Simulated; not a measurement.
CH₆B₂S, SMILES BCBS: a rigid torsion scan, run with the program's Python interface.

`ch6b2s.py`
```python
"""Energy of CH6B2S as one group turns about a bond."""

from dataclasses import dataclass
import warnings

import dft as az
from ase import Atoms


@dataclass
class Options:
    basis: str = "def2-SVP"
    xc: str = "CAM-B3LYP"
    force_tol: float = 0.02


opts = Options()

warnings.simplefilter("ignore", az.DeckWarning)

atoms = Atoms(["B", "C", "B", "S", "H", "H", "H", "H", "H", "H"], positions=[
    (-0.776, 1.2737, -0.0446),
    (-0.2968, 0.0609, 0.757),
    (0.9319, -0.5635, 0.0048),
    (0.9707, -2.3155, -0.6466),
    (-1.2262, 1.1774, -1.1768),
    (-0.8409, 2.4034, 0.445),
    (0.0314, 0.3835, 1.7825),
    (-1.0655, -0.6727, 0.8274),
    (1.952, 0.0916, -0.0833),
    (0.4026, -1.89, -1.8624),
])

# start the scan from a relaxed geometry
first = (
    az.Crystal.molecule_from_ase(atoms).calculation()
    .basis(gaussian=opts.basis)
    .functional(opts.xc)
    .relax(force_tolerance=opts.force_tol, max_steps=80)
)
atoms.positions = first.run(threads=1, backend="cpu").report["positions_ang"]

start = atoms.get_dihedral(1, 2, 3, 9)
energies = {}
for turn in range(0, 360, 40):
    turned = atoms.copy()
    turned.set_dihedral(1, 2, 3, 9, start + turn, indices=[3, 9])
    base = az.Crystal.molecule_from_ase(turned).calculation().basis(gaussian=opts.basis).functional(opts.xc)
    energies[round((start + turn) % 360)] = base.run(threads=1, backend="cpu").report["free_energy_ev"]
floor = min(energies.values())
print("dihedral C1-B2-S3-H9 (deg)   E - E(min) (eV)")
for angle, e in sorted(energies.items()):
    print(f"{angle:8d} {(e - floor):14.3f}  " + "#" * int(30 * (e - floor) / max(max(energies.values()) - floor, 1e-9)))
```

Where along the turn do the lowest and the highest point lie, and how far apart are they?

The lowest point is at 359° and the highest at 79°, 0.879 eV (84.8 kJ/mol) above it, with the rest of the molecule held.

The run itself:

Output of `python ch6b2s.py`:
```text
dihedral C1-B2-S3-H9 (deg)   E - E(min) (eV)
      39          0.326  ###########
      79          0.879  ##############################
     119          0.639  #####################
     159          0.115  ###
     199          0.116  ###
     239          0.636  #####################
     279          0.870  #############################
     319          0.320  ##########
     359          0.000
```

What to keep in mind:
- These settings explore the input space; basis and method may be short of convergence.
- The scan is rigid and the energies are electronic, in a modest basis. With rigid groups the curve can differ much from the relaxed path, the start wasn't checked as a minimum of this torsion, and equivalent turns needn't return to the same energy.
- It ran for 81 s on 1 thread of AMD EPYC 9B14 (Zen 4), on a shared host, peak memory 0.28 GiB.
